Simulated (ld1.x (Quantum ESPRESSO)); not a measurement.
# Au: generating and testing an ultrasoft potential

Aim: build the potential from the settings below, then test how well it stands in for the atom: other configurations, scattering, ghost states and the plane-wave cutoff that it needs.

The numbers are computed with ld1.x (Quantum ESPRESSO) 7.5 (PBE, scalar-relativistic, spin-unpolarised reference atom).

**1. Starting point**

Typed settings, in words:

```
element                 : gold (Au, Z = 79)
type                    : ultrasoft
frozen core             : [Kr] 4d10 4f14
valence charge          : 19
reference configuration : 5s2 5p6 5d10 6s1 6p0
partial waves           : 5s (bound): rcut 1.50, rcutus 1.80 bohr; 6s (bound): rcut 1.50, rcutus 1.80 bohr; 5p (bound): rcut 1.40, rcutus 1.45 bohr; 6p (bound, empty): rcut 1.40, rcutus 1.45 bohr; 5d (bound): rcut 2.15, rcutus 2.30 bohr; 5d channel at -0.05 Ry: rcut 2.15, rcutus 2.30 bohr; 5f channel at 0.05 Ry: rc 1.85 bohr
local potential         : the f channel
core correction         : a·sin(br)/r model core, default radius (core density twice the valence density)
augmentation charge     : built from norm-conserving waves at rcut, not smoothed further
```

**2. Generation**

Au.in reads:

```
 &input
   title='Au', zed=79., rel=1, dft='PBE', iswitch=3,
   config='[Xe] 4f14 5d10 5f-2 6s1 6p0',
   nld=4, rlderiv=2.50, eminld=-10.0, emaxld=5.0, deld=0.04
 /
 &inputp
   pseudotype=3, tm=.true., lloc=3,
   nlcc=.true.,
   file_pseudopw='Au.UPF', file_wfcaegen='ae.wfc', file_wfcncgen='nc.wfc', file_beta='beta', file_chi='chi', file_wfcusgen='us.wfc'
 /
7
5S  1  0   2.00   0.00  1.50  1.80  0.0
6S  2  0   1.00   0.00  1.50  1.80  0.0
5P  2  1   6.00   0.00  1.40  1.45  0.0
6P  3  1   0.00   0.00  1.40  1.45  0.0
5D  3  2  10.00   0.00  2.15  2.30  0.0
5D  3  2   0.00  -0.05  2.15  2.30  0.0
5F  4  3  -2.00   0.05  1.85  1.85  0.0
 &test
   configts(1)='5s2 5p6 5d10 6s1 6p0'
 /
```

On the command line:

```console
$ ld1.x < Au.in > Au.out
```

The output, Au.out (without the banner and most projector matrices):

```text
     Program LD1 v.7.5
     --------------------------- All-electron run ----------------------------

     Au
     scalar relativistic calculation

     atomic number is 79.00
     dft =PBE   lsd =0 sic =0 latt =0  beta=0.20 tr2=1.0E-14
     Exchange-correlation= PBE
                           (   1   4   3   4   0   0   0)
     mesh =1279 r(mesh) = 100.03820 a.u. xmin = -7.00 dx = 0.01250
     1 Ry =  13.60569312 eV, c = 137.03599908

     n l     nl                  e(Ry)          e(Ha)          e(eV)
     1 0     1S 1( 2.00)     -5937.8510     -2968.9255    -80788.5789
     2 0     2S 1( 2.00)     -1047.6448      -523.8224    -14253.9334
     2 1     2P 1( 6.00)      -905.5357      -452.7678    -12320.4405
     3 0     3S 1( 2.00)      -247.2699      -123.6349     -3364.2783
     3 1     3P 1( 6.00)      -206.0597      -103.0298     -2803.5848
     4 0     4S 1( 2.00)       -53.6700       -26.8350      -730.2170
     4 1     4P 1( 6.00)       -40.1602       -20.0801      -546.4072
     3 2     3D 1(10.00)      -162.0868       -81.0434     -2205.3027
     5 0     5S 1( 2.00)        -7.9649        -3.9825      -108.3683
     5 1     5P 1( 6.00)        -4.3939        -2.1969       -59.7817
     4 2     4D 1(10.00)       -23.9531       -11.9765      -325.8979
     4 3     4F 1(14.00)        -5.9624        -2.9812       -81.1221
     5 2     5D 1(10.00)        -0.5054        -0.2527        -6.8769
     6 0     6S 1( 1.00)        -0.4235        -0.2117        -5.7619
     6 1     6P 1( 0.00)        -0.0566        -0.0283        -0.7702

     final scf error:  3.8E-15 reached in  36 iterations

     Etot =  -38023.750736 Ry,  -19011.875368 Ha, -517339.483893 eV

     Ekin =   42555.914498 Ry,   21277.957249 Ha,  579002.713234 eV
     Encl =  -94627.523971 Ry,  -47313.761985 Ha,-1287473.052138 eV
     Eh   =   14772.435361 Ry,    7386.217681 Ha,  200989.222207 eV
     Exc  =    -724.576625 Ry,    -362.288312 Ha,   -9858.367198 eV

     normalization and overlap integrals

     s(1S/1S) =  1.000000  <r> =   0.0169  <r2> =    0.0004  r(max) =   0.0104
     s(2S/2S) =  1.000000  <r> =   0.0711  <r2> =    0.0060  r(max) =   0.0604
     s(2P/2P) =  1.000000  <r> =   0.0642  <r2> =    0.0050  r(max) =   0.0501
     s(3S/3S) =  1.000000  <r> =   0.1838  <r2> =    0.0386  r(max) =   0.1704
     s(3P/3P) =  1.000000  <r> =   0.1851  <r2> =    0.0397  r(max) =   0.1683
     s(4S/4S) =  1.000000  <r> =   0.4070  <r2> =    0.1869  r(max) =   0.3841
     s(4P/4P) =  1.000000  <r> =   0.4335  <r2> =    0.2136  r(max) =   0.4038
     s(3D/3D) =  1.000000  <r> =   0.1677  <r2> =    0.0329  r(max) =   0.1378
     s(5S/5S) =  1.000000  <r> =   0.9270  <r2> =    0.9644  r(max) =   0.8441
     s(5P/5P) =  1.000000  <r> =   1.0731  <r2> =    1.3040  r(max) =   0.9565
     s(4D/4D) =  1.000000  <r> =   0.4584  <r2> =    0.2428  r(max) =   0.4088
     s(4F/4F) =  1.000000  <r> =   0.4987  <r2> =    0.3015  r(max) =   0.3746
     s(5D/5D) =  1.000000  <r> =   1.6193  <r2> =    3.1846  r(max) =   1.2129
     s(6S/6S) =  1.000000  <r> =   2.8675  <r2> =    9.5123  r(max) =   2.3234
     s(6P/6P) =  1.000000  <r> =   5.0740  <r2> =   31.4105  r(max) =   3.6439

     ------------------------ End of All-electron run ------------------------

     --------------------- Generating US pseudopotential ---------------------

      Generating local pot.: lloc=3, matching radius rcloc =   1.8500

      Computing core charge for nlcc:

       r > 0.74 : true rho core
       r < 0.74 : rho core = a sin(br)/r    a=  54.11  b=   3.64

      Integrated core pseudo-charge :  14.45

      Wfc   5S  rcut= 1.500  Using Troullier-Martins method
      Wfc-us  5S rcutus= 1.787  Estimated cut-off energy=    18.25 Ry

      Wfc   6S  rcut= 1.500  Using Troullier-Martins method
      Wfc-us  6S rcutus= 1.787  Estimated cut-off energy=    36.99 Ry

      Wfc   5P  rcut= 1.392  Using Troullier-Martins method
      Wfc-us  5P rcutus= 1.463  Estimated cut-off energy=    39.05 Ry

      Wfc   6P  rcut= 1.392  Using Troullier-Martins method
      Wfc-us  6P rcutus= 1.463  Estimated cut-off energy=    66.20 Ry

      Wfc   5D  rcut= 2.129  Using Troullier-Martins method
      Wfc-us  5D rcutus= 2.295  Estimated cut-off energy=    22.43 Ry

      Wfc   5D  rcut= 2.129  Using Troullier-Martins method
      Wfc-us  5D rcutus= 2.295  Estimated cut-off energy=    27.89 Ry

       Warning: n=1, l=0 expected 0 nodes, found 1
       Setting wfc to zero for this iteration
       (This warning will only be printed once per wavefunction)

     ------------------- End of pseudopotential generation -------------------

     [... the all-electron block is printed once more ...]


     Computing logarithmic derivative in   2.48885

       Warning: n=2, l=1 expected 0 nodes, found 1
       Setting wfc to zero for this iteration
       (This warning will only be printed once per wavefunction)

       Warning: n=3, l=2 expected 0 nodes, found 1
       Setting wfc to zero for this iteration
       (This warning will only be printed once per wavefunction)

     Computing logarithmic derivative in   2.48885
     Computing the partial wave expansion
     R is outside the sphere for l=    0 j= 0.00
     R is outside the sphere for l=    0 j= 0.00
     R is outside the sphere for l=    1 j= 0.00
     R is outside the sphere for l=    1 j= 0.00
     R is outside the sphere for l=    2 j= 0.00
     R is outside the sphere for l=    2 j= 0.00
       no projector for channel:   3

     ---------------------- Testing the pseudopotential ----------------------

     Au
     scalar relativistic calculation

     atomic number is 79.00   valence charge is 19.00
     dft =PBE   lsd =0 sic =0 latt =0  beta=0.20 tr2=1.0E-14
     mesh =1279 r(mesh) = 100.03820 xmin = -7.00 dx = 0.01250

     n l     nl             e AE (Ry)        e PS (Ry)    De AE-PS (Ry)
     1 0     5S   1( 2.00)       -7.96492       -7.79770       -0.16722  !
     2 1     5P   1( 6.00)       -4.39388       -4.28054       -0.11334  !
     3 2     5D   1(10.00)       -0.50544       -0.50072       -0.00472
     2 0     6S   1( 1.00)       -0.42349       -0.28837       -0.13513  !
     3 1     6P   1( 0.00)       -0.05661       -0.07045        0.01384  !

     eps = 9.2E-15  iter = 32

     Etot =  -38023.750736 Ry,  -19011.875368 Ha, -517339.483893 eV
     Etotps =  -304.833693 Ry,    -152.416846 Ha,   -4147.473680 eV

     Ekin =      67.476595 Ry,      33.738298 Ha,     918.065851 eV
     Encl =    -540.189403 Ry,    -270.094702 Ha,   -7349.651251 eV
     Ehrt =     222.313676 Ry,     111.156838 Ha,    3024.731656 eV
     Ecxc =     -72.041286 Ry,     -36.020643 Ha,    -980.171625 eV
     (Ecc =     -41.758984 Ry,     -20.879492 Ha,    -568.159921 eV)
     Epseu=      17.606724 Ry,       8.803362 Ha,     239.551690 eV

     ---------------------- End of pseudopotential test ----------------------
```

It took 4.3 s on 1 thread of AMD EPYC 9R14, shared host. This counts the later configuration tests of the new file too.

Partial waves on a coarse radial grid (AE all-electron, PS pseudo):

| r (bohr) | 6s AE | 6s PS |
| --- | --- | --- |
| 0.115 | 0.1176 | 0.3135 |
| 0.230 | -0.0710 | 0.5872 |
| 0.345 | -0.1872 | 0.7878 |
| 0.460 | -0.0101 | 0.8944 |
| 0.575 | 0.1936 | 0.9006 |
| 0.690 | 0.2967 | 0.8153 |
| 0.805 | 0.2912 | 0.6590 |
| 0.920 | 0.2100 | 0.4593 |
| 1.035 | 0.0888 | 0.2450 |
| 1.150 | -0.0455 | 0.0408 |
| 1.265 | -0.1758 | -0.1368 |
| 1.380 | -0.2928 | -0.2804 |
| 1.495 | -0.3925 | -0.3910 |
| 1.610 | -0.4740 | -0.4745 |
| 1.725 | -0.5381 | -0.5382 |
| 1.840 | -0.5865 | -0.5865 |
| 1.955 | -0.6211 | -0.6211 |
| 2.070 | -0.6439 | -0.6439 |
| 2.185 | -0.6568 | -0.6568 |
| 2.300 | -0.6614 | -0.6614 |
| 2.415 | -0.6593 | -0.6593 |
| 2.530 | -0.6516 | -0.6516 |
| 2.645 | -0.6397 | -0.6397 |
| 2.760 | -0.6243 | -0.6243 |
| 2.875 | -0.6063 | -0.6063 |
| 2.990 | -0.5863 | -0.5863 |

[end of part 1 of 2]
